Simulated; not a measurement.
# TaN: pressure up to the limit of the methods, part 2 of 3

Aim: compress TaN (rocksalt type) step by step, far beyond the usual range, and follow pressure and electronic structure. The runs shown use PAW. Its runs: cell relaxed at zero pressure (PAW); volume scaled by 1 (PAW); volume scaled by 0.94 (PAW); volume scaled by 0.88 (PAW); volume scaled by 0.8 (PAW); volume scaled by 0.72 (PAW); volume scaled by 0.64 (PAW); volume scaled by 0.55 (PAW and PAW (core large)).

DFT LDA; a cell built from a prototype (rocksalt type), not taken from measurement. The steps go on from the part before.

### Step 4. Volume scaled by 1, PAW

Input file input.yaml:

```yaml
crystal:
  lattice:
    - [0.0, 2.1740029333, 2.1740029333]
    - [2.1740029333, 0.0, 2.1740029333]
    - [2.1740029333, 2.1740029333, 0.0]
  atoms:
    - { symbol: Ta, position: [0.0, 0.0, 0.0] }
    - { symbol: "N", position: [0.5, 0.5, 0.5] }
kpoints:
  mp_grid: { grid: [15, 15, 15] }
  band_path:
    path:
      - [0.0, 0.0, 0.0]
      - [0.5, 0.0, 0.5]
      - [0.625, 0.25, 0.625]
      - [0.375, 0.375, 0.75]
      - [0.0, 0.0, 0.0]
      - [0.5, 0.5, 0.5]
      - [0.5, 0.25, 0.75]
      - [0.5, 0.0, 0.5]
    npoints: 8
scf:
  occupations: { method: fermi_dirac, width: 0.05 }
hamiltonian:
  xc: lda
  pseudopotentials: { kind: paw }
output:
  forces: true
  stress: true
  eigenvalues: true
  populations: true
  dos: { projected: true, de: 0.2, e_range: [-14, 8] }
```

Launch:

```sh
dft run input.yaml --threads 1 --pin off --max-ram 2048MiB --backend cpu --events-out ev --progress --plain --runs-dir out
```

The log of the run:

```text
Engine: dft
Pseudopotentials: kind: paw
Pseudopotential: Ta, paw, valence charge 13, recommended cutoff 420 eV (normal)
Pseudopotential: N, paw, valence charge 5, recommended cutoff 420 eV (normal)
Functional definition: SPW92
  exchange = slater_x
  correlation = pw_c
Crystal: 2 atoms, lattice volume = 20.550 Å³
Basis set: ecut = 420 eV, 411 PW (Γ)
Bands: 13, of which v1, the nominal top of the filled ones, is band 9 counted from 1 (8 counted from 0)
Symmetry: 48 space group operations
Space group: Fm-3m (ITA 225), of the structure as read, at distance tolerance 2.7e-5 Å
k-points: 120 of 3375
Non-local potential: Ta, projectors of the file, l = 0: 3, l = 1: 2, l = 2: 2, l = 3: 1
Non-local potential: N, projectors of the file, l = 0: 2, l = 1: 2, l = 2: 1
PAW form: soft (Blöchl's): semilocal exchange-correlation on the pseudo side does not see the compensation charge
PAW frozen core: Ta, regenerated for the run's functional, and the local potential with it (the file was generated under x = pbe(κ = 0.804, μ = 0.2195149727645171), c = pbe(β = 0.06672455060314922))
PAW frozen core: N, regenerated for the run's functional, and the local potential with it (the file was generated under x = pbe(κ = 0.804, μ = 0.2195149727645171), c = pbe(β = 0.06672455060314922))
PAW one-centre angular grid: Ta, 590 points (default); XC on 64 Gauss nodes
PAW one-centre angular grid: N, 110 points (default); XC on 64 Gauss nodes
Initial density: superposition of atomic densities (neutral atoms: chi_scale 0, normalization atom), corrected by the library's trained network
Initial wavefunctions: pseudopotential atomic-orbital guess
Functional: x = slater, c = lda
SCF iter   1: F=—  HF=-10058.721876 eV  |F-HF|=—  |Δ(HF+E_count)|=         —  Δρ=1.23e-2  dr2=3.51e-2  ethr=1.77e-3  ⟨swp⟩=6.0  Hψ=18611  notcnv=0  defer=22
automatic band count: the SCF goes on with 17 bands, as 13 were too few: the levels above may hold too much charge
preconditioner: auto → none  [metal: Δε(μ)=0.011 eV  Ē_g=15.838 eV  σ=0.050 eV  W_gap=0.06  n_scr=8 (ndim 8)  ℏωp=25.9 eV  f_vac=0.000  D(μ)=0.65/eV (n_scr^D=0)  sad-step TF]
SCF iter   2: F=—  HF=-10058.717959 eV  |F-HF|=—  |Δ(HF+E_count)|=   3.92e-3  Δρ=8.82e-3  dr2=1.90e-2  ethr=1.95e-4  ⟨swp⟩=1.0  Hψ=3000  notcnv=0  defer=52
SCF iter   3: F=—  HF=-10058.713479 eV  |F-HF|=—  |Δ(HF+E_count)|=   4.48e-3  Δρ=1.56e-3  dr2=5.44e-4  ethr=1.06e-4  ⟨swp⟩=2.1  Hψ=2354  notcnv=0  defer=54
SCF iter   4: F=—  HF=-10058.713273 eV  |F-HF|=—  |Δ(HF+E_count)|=   2.06e-4  Δρ=2.12e-4  dr2=8.59e-6  ethr=3.02e-6  ⟨swp⟩=1.8  Hψ=2026  notcnv=0  defer=54
SCF iter   5: F=—  HF=-10058.713271 eV  |F-HF|=—  |Δ(HF+E_count)|=   2.41e-6  Δρ=2.55e-5  dr2=1.06e-7  ethr=4.77e-8  ⟨swp⟩=2.2  Hψ=2637  notcnv=0  defer=54
SCF iter   6: F=-10058.713271 eV  HF=-10058.713271 eV  |F-HF|=6.37e-11  |Δ(HF+E_count)|=   1.85e-8  Δρ=2.37e-6  dr2=3.37e-10  ethr=5.56e-10  ⟨swp⟩=7.8  Hψ=8761  notcnv=0
SCF 1 converged in 6 iterations: F = -10058.713271 eV  dr2 = 3.37e-10
NSCF: frozen V_eff on 57 k-points
SCF converged after 6 iterations
Free energy (F): -10058.713271 eV
Harris-Foulkes:  -10058.713271 eV  (|F-HF|=6.37e-11)
Internal energy: -10058.708004 eV  (E = F + TS)
E sigma→0 (E₀):  -10058.710638 eV
Entropy (-TS):   -0.005267 eV (-2.633 meV/atom)
Fermi energy:    22.116814 eV
--- Per-component energies (eV) ---
  E_band       = -36.791057
  E_kinetic    = 503.368583
  E_local      = -566.675804  (includes V_loc(G=0)·N_el)
  E_nonlocal   = 67.545302
  E_hartree    = 190.706703
  E_xc         = -278.705939
  E_vxc        = -283.166627  (∫ρ·V_xc dr)
  E_paw        = -8267.849927  (= ΣΔE_a)
  E_vpaw       = -139.276022  (= ΣTr[D̂ρ^β])
  E_aug_tail   = 0.000317  (compensation charges beyond the density's cutoff)
  E_ewald      = -1707.436184
  E_core_change = 0.338947  (= ΣΔE_core)
  E_smearing   = -0.005267  (= −TS)
  E_closure    = 0.000000  (closes the sum)
  Σ components = -10058.713271   (vs F -10058.713271, Δ=0.00e0)
--- Forces (eV/Å), atoms counted from 1 ---
  atom   1  Ta    -0.00000000     0.00000000     0.00000000
  atom   2  N      0.00000000    -0.00000000     0.00000000
  max |Σ_I F_I| component: 1.14e-29 eV/Å
--- Stress (GPa, compression-positive) ---
        0.003565       0.000000      -0.000000
       -0.000000       0.003565      -0.000000
        0.000000      -0.000000       0.003565
  P = ⅓ Tr σ = 0.0036 GPa (0.036 kbar)
--- Band table (eV; the first three rows and the last of 120) ---
  k-point 0: bands = ["-47.2362", "-13.4684", "-13.4684", "-13.4684", "3.2275", "18.2511", "18.2511", "18.2511", "19.9066", "19.9066", "19.9066", "22.1480", "22.1480", "24.0914", "31.3988", "47.0091", "47.0091"]
  k-point 1: bands = ["-47.2333", "-13.5144", "-13.4725", "-13.4725", "3.3439", "17.6679", "17.8430", "17.8430", "20.0931", "20.0931", "20.1807", "22.6170", "22.6170", "24.4063", "31.7435", "45.2091", "46.0933"]
  k-point 2: bands = ["-47.2251", "-13.6425", "-13.4838", "-13.4838", "3.6784", "16.5232", "17.0347", "17.0347", "20.5197", "20.5197", "20.5726", "23.7259", "23.7259", "25.2024", "32.6920", "42.7390", "44.1942"]
  k-point 119: bands = ["-47.1470", "-14.0723", "-14.0388", "-13.8058", "5.2598", "14.3817", "15.2540", "15.2979", "21.5496", "22.3299", "25.8168", "26.5737", "26.9522", "32.3583", "34.0712", "34.6268", "37.9049"]
--- Löwdin populations: 2 sites ---
  site symbol       q [e]
     0     Ta     12.2522
     1      N      5.6734
  spilling = 0.004132 (of n_electrons = 18.000000)
```

Wall time 2.9 s (1 thread of Intel Xeon Platinum 8488C (Sapphire Rapids), shared host); peak memory 0.37 GiB.

This run gives: pressure 0.00 GPa; no gap.

At the corners of the path (eV, zero at the Fermi level):

| point | band 6 | band 7 | band 8 | band 9 | band 10 | band 11 | band 12 |
| --- | --- | --- | --- | --- | --- | --- | --- |
| Γ | -3.87 | -3.87 | -3.87 | -2.21 | -2.21 | -2.21 | 0.03 |
| X | -6.63 | -5.69 | -4.65 | -4.65 | 2.19 | 3.74 | 3.74 |
| U | -7.84 | -6.84 | -6.31 | -2.30 | 2.58 | 2.69 | 4.92 |
| K | -7.84 | -6.84 | -6.31 | -2.30 | 2.58 | 2.69 | 4.92 |
| Γ | -3.87 | -3.87 | -3.87 | -2.21 | -2.21 | -2.21 | 0.03 |
| L | -10.62 | -7.82 | -7.82 | 2.00 | 2.00 | 2.10 | 4.02 |
| W | -7.64 | -6.85 | -6.85 | -0.19 | -0.19 | 3.76 | 4.40 |
| X | -6.63 | -5.69 | -4.65 | -4.65 | 2.19 | 3.74 | 3.74 |

States per cell, counted by energy window (eV from the Fermi level, on a grid of 0.20 eV):

| from | to | total | Ta 5d | N 2p |
| --- | --- | --- | --- | --- |
| -10 | -9 | 0.49 | 0.16 | 0.25 |
| -9 | -8 | 0.84 | 0.24 | 0.48 |
| -8 | -7 | 1.44 | 0.48 | 0.87 |
| -7 | -6 | 2.28 | 0.78 | 1.40 |
| -6 | -5 | 0.74 | 0.24 | 0.48 |
| -5 | -4 | 0.20 | 0.05 | 0.15 |
| -4 | -3 | 0.22 | 0.13 | 0.08 |
| -3 | -2 | 0.38 | 0.27 | 0.10 |
| -2 | -1 | 0.56 | 0.42 | 0.11 |
| -1 | 0 | 0.72 | 0.55 | 0.13 |
| 0 | 1 | 0.83 | 0.66 | 0.12 |
| 1 | 2 | 1.33 | 1.08 | 0.18 |
| 2 | 3 | 1.78 | 1.45 | 0.22 |
| 3 | 4 | 1.37 | 1.06 | 0.14 |
| 4 | 5 | 0.99 | 0.50 | 0.14 |

### Step 5. Volume scaled by 0.94, PAW

Input file input.yaml:

```yaml
crystal:
  lattice:
    - [0.0, 2.1296230738, 2.1296230738]
    - [2.1296230738, 0.0, 2.1296230738]
    - [2.1296230738, 2.1296230738, 0.0]
  atoms:
    - { symbol: Ta, position: [0.0, 0.0, 0.0] }
    - { symbol: "N", position: [0.5, 0.5, 0.5] }
kpoints:
  mp_grid: { grid: [15, 15, 15] }
scf:
  occupations: { method: fermi_dirac, width: 0.05 }
hamiltonian:
  xc: lda
  pseudopotentials: { kind: paw }
output:
  forces: true
  stress: true
  eigenvalues: true
  populations: true
  write_density: true
  write_potential: true
  elf: true
  volumetric_format: npy
```

Launch:

```sh
dft run input.yaml --threads 1 --pin off --max-ram 2048MiB --backend cpu --events-out ev --progress --plain --runs-dir out
```

The log of the run, cut to the lines that bear on the results:

```text
[...]
[... 4 set-up lines as earlier in the session ...]
[...]
Crystal: 2 atoms, lattice volume = 19.317 Å³
Basis set: ecut = 420 eV, 339 PW (Γ)
Bands: 13, of which v1, the nominal top of the filled ones, is band 9 counted from 1 (8 counted from 0)
[... 1 set-up line as earlier in the session ...]
[...]
        0.000000       0.000000      26.658722
  P = ⅓ Tr σ = 26.6587 GPa (266.587 kbar)
--- Band table (eV; the first three rows and the last of 120) ---
  k-point 0: bands = ["-45.6291", "-11.8346", "-11.8346", "-11.8346", "4.2405", "19.6011", "19.6011", "19.6011", "21.2393", "21.2393", "21.2393", "23.6846", "23.6846", "26.1881", "32.9142", "49.8013", "49.8013"]
[...]
--- Löwdin populations: 2 sites ---
  site symbol       q [e]
     0     Ta     12.2790
     1      N      5.6473
  spilling = 0.004095 (of n_electrons = 18.000000)
```

It took 2.6 s on 1 thread of Intel Xeon Platinum 8488C (Sapphire Rapids), shared host; peak memory 0.37 GiB.

Read from it: pressure 26.66 GPa; no gap.

The fields are shown in the conventional cell of this run's space group, carried over from its grid by interpolation.

Density in a lattice plane of the grid's cell (edges 4.26 and 4.26 Å, at 0.000 of the third edge), which holds Ta and N.

Ten even steps from ' ' (0.28 e/Å³) to '@' (4.41 e/Å³):
```
%%@@@@##==..  ..::--**##%%##**--::..  ..==##@@@@
@@@@%%++--..    ..::==++**++==::..    ..--++%%@@
****==::..        ..::::--::::..        ..::==**
::::....              ......              ....::
..                      ..                      
....              ....::::::....              ..
--::::..        ..::==******==::..        ..::::
**++==::..    ..--++%%@@@@@@%%++--..    ..::==++
%%##**--::..  ..==##@@@@%%@@@@##==..  ..::--**##
##%%**==::....::++%%@@%%**%%@@%%++::....::==**%%
%%##**--::..  ..==##@@@@%%@@@@##==..  ..::--**##
**++==::..    ..--++%%@@@@@@%%++--..    ..::==++
--::::..        ..::==******==::..        ..::::
....              ....::::::....              ..
..                      ..                      
::::....              ......              ....::
****==::..        ..::::--::::..        ..::==**
@@@@%%++--..    ..::==++**++==::..    ..--++%%@@
%%@@@@##==..  ..::--**##%%##**--::..  ..==##@@@@
**%%@@%%++::....::==**%%##%%**==::....::++%%@@%%
```
Columns run along the first of these edges and rows up along the second, over one cell in 24 and 20 even steps from the bottom left corner. Atoms in the plane (fractional): Ta at (0.00, 0.00), Ta at (0.50, 0.50), N at (0.00, 0.50), N at (0.50, 0.00).

ELF in the same plane.

Ten even steps from '0' (0.00) to '9' (0.78):
```
247873259984248995237874
789863258998889985236898
887642247899999874224678
444322234566666543222344
322222222222322222222222
666543222344444322234566
999874224678887642247899
889985236898789863258998
248995237874247873259984
016995337851015873359961
248995237874247873259984
889985236898789863258998
999874224678887642247899
666543222344444322234566
322222222222322222222222
444322234566666543222344
887642247899999874224678
789863258998889985236898
247873259984248995237874
015873359961016995337851
```
Columns run along the first of these edges and rows up along the second, over one cell in 24 and 20 even steps from the bottom left corner. Atoms in the plane (fractional): Ta at (0.00, 0.00), Ta at (0.50, 0.50), N at (0.00, 0.50), N at (0.50, 0.00).

Both are smooth fields of the valence electrons: close to the nuclei they are not physical.

Outside the cores ELF peaks at 0.80 in the shell around N, 0.6 Å from N.

### Step 6. Volume scaled by 0.88, PAW

Input file input.yaml:

```yaml
crystal:
  lattice:
    - [0.0, 2.0833121648, 2.0833121648]
    - [2.0833121648, 0.0, 2.0833121648]
    - [2.0833121648, 2.0833121648, 0.0]
  atoms:
    - { symbol: Ta, position: [0.0, 0.0, 0.0] }
    - { symbol: "N", position: [0.5, 0.5, 0.5] }
kpoints:
  mp_grid: { grid: [15, 15, 15] }
scf:
  occupations: { method: fermi_dirac, width: 0.05 }
hamiltonian:
  xc: lda
  pseudopotentials: { kind: paw }
output:
  forces: true
  stress: true
  eigenvalues: true
  populations: true
```

Launch:

```sh
dft run input.yaml --threads 1 --pin off --max-ram 2048MiB --backend cpu --events-out ev --progress --plain --runs-dir out
```

The log of the run, cut to the lines that bear on the results:

```text
[...]
[... 4 set-up lines as earlier in the session ...]
[...]
Crystal: 2 atoms, lattice volume = 18.084 Å³
Basis set: ecut = 420 eV, 339 PW (Γ)
Bands: 13, of which v1, the nominal top of the filled ones, is band 9 counted from 1 (8 counted from 0)
[... 1 set-up line as earlier in the session ...]
[...]
        0.000000       0.000000      63.588480
  P = ⅓ Tr σ = 63.5885 GPa (635.885 kbar)
--- Band table (eV; the first three rows and the last of 120) ---
  k-point 0: bands = ["-43.8469", "-10.0093", "-10.0093", "-10.0093", "5.4064", "21.1205", "21.1205", "21.1205", "22.7241", "22.7241", "22.7241", "25.4028", "25.4028", "28.5499", "34.6049", "52.9433", "52.9433"]
[...]
--- Löwdin populations: 2 sites ---
  site symbol       q [e]
     0     Ta     12.3084
     1      N      5.6181
  spilling = 0.004079 (of n_electrons = 18.000000)
```

It took 2.4 s on 1 thread of Intel Xeon Platinum 8488C (Sapphire Rapids), shared host; peak memory 0.35 GiB.

Result: pressure 63.59 GPa; no gap.

### Step 7. Volume scaled by 0.8, PAW

input.yaml, as its differences from that of step 6:

```diff
@@ -2,5 +2,5 @@
   lattice:
-    - [0.0, 2.0833121648, 2.0833121648]
-    - [2.0833121648, 0.0, 2.0833121648]
-    - [2.0833121648, 2.0833121648, 0.0]
+    - [0.0, 2.0181655479, 2.0181655479]
+    - [2.0181655479, 0.0, 2.0181655479]
+    - [2.0181655479, 2.0181655479, 0.0]
   atoms:
```

Launch:

```sh
dft run input.yaml --threads 1 --pin off --max-ram 2048MiB --backend cpu --events-out ev --progress --plain --runs-dir out
```

The log of the run, cut to the lines that bear on the results:

```text
[...]
[... 4 set-up lines as earlier in the session ...]
[...]
Crystal: 2 atoms, lattice volume = 16.440 Å³
Basis set: ecut = 420 eV, 331 PW (Γ)
Bands: 13, of which v1, the nominal top of the filled ones, is band 9 counted from 1 (8 counted from 0)
[... 1 set-up line as earlier in the session ...]
[...]
        0.000000       0.000000     136.397633
  P = ⅓ Tr σ = 136.3976 GPa (1363.976 kbar)
--- Band table (eV; the first three rows and the last of 120) ---
  k-point 0: bands = ["-41.1491", "-7.2126", "-7.2126", "-7.2126", "7.2714", "23.4857", "23.4857", "23.4857", "24.9931", "24.9931", "24.9931", "28.0409", "28.0409", "32.2029", "37.1938", "57.8036", "57.8036"]
[...]
--- Löwdin populations: 2 sites ---
  site symbol       q [e]
     0     Ta     12.3523
     1      N      5.5739
  spilling = 0.004101 (of n_electrons = 18.000000)
```

It took 2.2 s on 1 thread of Intel Xeon Platinum 8488C (Sapphire Rapids), shared host; peak memory 0.35 GiB.

Read from it: pressure 136.40 GPa; no gap.

### Step 8. Volume scaled by 0.72, PAW

input.yaml, as its differences from that of step 7:

```diff
@@ -2,5 +2,5 @@
   lattice:
-    - [0.0, 2.0181655479, 2.0181655479]
-    - [2.0181655479, 0.0, 2.0181655479]
-    - [2.0181655479, 2.0181655479, 0.0]
+    - [0.0, 1.9485174129, 1.9485174129]
+    - [1.9485174129, 0.0, 1.9485174129]
+    - [1.9485174129, 1.9485174129, 0.0]
   atoms:
```

Launch:

```sh
dft run input.yaml --threads 1 --pin off --max-ram 2048MiB --backend cpu --events-out ev --progress --plain --runs-dir out
```

The log of the run, cut to the lines that bear on the results:

```text
[...]
[... 4 set-up lines as earlier in the session ...]
[...]
Crystal: 2 atoms, lattice volume = 14.796 Å³
Basis set: ecut = 420 eV, 283 PW (Γ)
Bands: 13, of which v1, the nominal top of the filled ones, is band 9 counted from 1 (8 counted from 0)
[... 1 set-up line as earlier in the session ...]
[...]
       -0.000000       0.000000     251.514226
  P = ⅓ Tr σ = 251.5142 GPa (2515.142 kbar)
--- Band table (eV; the first three rows and the last of 120) ---
  k-point 0: bands = ["-38.0075", "-3.8910", "-3.8910", "-3.8910", "9.6249", "26.3518", "26.3518", "26.3518", "27.6815", "27.6815", "27.6815", "31.1855", "31.1855", "36.5869", "40.2697", "63.6469", "63.6469"]
[...]
--- Löwdin populations: 2 sites ---
  site symbol       q [e]
     0     Ta     12.4019
     1      N      5.5228
  spilling = 0.004185 (of n_electrons = 18.000000)
```

Wall time 2.3 s (1 thread of Intel Xeon Platinum 8488C (Sapphire Rapids), shared host); peak memory 0.35 GiB.

In short: pressure 251.51 GPa; no gap.

### Step 9. Volume scaled by 0.64, PAW

input.yaml, as its differences from that of step 8:

```diff
@@ -2,5 +2,5 @@
   lattice:
-    - [0.0, 1.9485174129, 1.9485174129]
-    - [1.9485174129, 0.0, 1.9485174129]
-    - [1.9485174129, 1.9485174129, 0.0]
+    - [0.0, 1.8734989343, 1.8734989343]
+    - [1.8734989343, 0.0, 1.8734989343]
+    - [1.8734989343, 1.8734989343, 0.0]
   atoms:
@@ -20 +20,5 @@
   populations: true
+  write_density: true
+  write_potential: true
+  elf: true
+  volumetric_format: npy
```

Launch:

```sh
dft run input.yaml --threads 1 --pin off --max-ram 2048MiB --backend cpu --events-out ev --progress --plain --runs-dir out
```

The log of the run, cut to the lines that bear on the results:

```text
[...]
[... 4 set-up lines as earlier in the session ...]
[...]
Crystal: 2 atoms, lattice volume = 13.152 Å³
Basis set: ecut = 420 eV, 259 PW (Γ)
Bands: 13, of which v1, the nominal top of the filled ones, is band 9 counted from 1 (8 counted from 0)
[... 1 set-up line as earlier in the session ...]
[...]
       -0.000000       0.000000     438.341925
  P = ⅓ Tr σ = 438.3419 GPa (4383.419 kbar)
--- Band table (eV; the first three rows and the last of 120) ---
  k-point 0: bands = ["-34.3184", "0.1270", "0.1270", "0.1270", "12.6954", "29.8957", "29.8957", "29.8957", "30.9287", "30.9287", "30.9287", "35.0087", "35.0087", "41.9416", "43.9965", "70.8068", "70.8068"]
[...]
--- Löwdin populations: 2 sites ---
  site symbol       q [e]
     0     Ta     12.4577
     1      N      5.4641
  spilling = 0.004346 (of n_electrons = 18.000000)
```

Run time: 2.2 s. Hardware: 1 thread of Intel Xeon Platinum 8488C (Sapphire Rapids), shared host; peak memory 0.35 GiB.

Result: pressure 438.34 GPa; no gap.

The fields are shown in the conventional cell of this run's space group, carried over from its grid by interpolation.

Density in a lattice plane of the grid's cell (edges 3.75 and 3.75 Å, at 0.000 of the third edge), which holds Ta and N.

Ten even steps from '0' (0.47 e/Å³) to '9' (4.65 e/Å³):
```
899863112578887521136899
999742012356765321024799
876421001123432110012467
432100000011111000000123
111000000011111000000011
111000000123432100000011
432110012467876421001123
765321024799999742012356
887521136899899863112578
887531136997679963113578
887521136899899863112578
765321024799999742012356
432110012467876421001123
111000000123432100000011
111000000011111000000011
432100000011111000000123
876421001123432110012467
999742012356765321024799
899863112578887521136899
679963113578887531136997
```
Columns run along the first of these edges and rows up along the second, over one cell in 24 and 20 even steps from the bottom left corner. Atoms in the plane (fractional): Ta at (0.00, 0.00), Ta at (0.50, 0.50), N at (0.00, 0.50), N at (0.50, 0.00).

ELF in the same plane.

Ten even steps from '0' (0.00) to '9' (0.76):
```
136875258973137985257863
678974258998789985247987
888753247999999974235789
555432234566666543223455
222222222222222222222222
666543223455555432234566
999974235788898753247999
789985247987678974258998
137985257863136875258973
015885257741014775258851
137985257863136875258973
789985247987678974258998
999974235789888753247999
666543223455555432234566
222222222222222222222222
555432234566666543223455
898753247999999974235788
678974258998789985247987
136875258973137985257863
014775258851015885257741
```
Columns run along the first of these edges and rows up along the second, over one cell in 24 and 20 even steps from the bottom left corner. Atoms in the plane (fractional): Ta at (0.00, 0.00), Ta at (0.50, 0.50), N at (0.00, 0.50), N at (0.50, 0.00).

Both are smooth fields of the valence electrons: close to the nuclei they are not physical.

The highest ELF values outside the cores: 0.79 beside N, off the lines to its neighbours, 0.6 Å from N; 0.79 in the shell around N, 0.6 Å from N.

(Continued in part 3 of 3.)
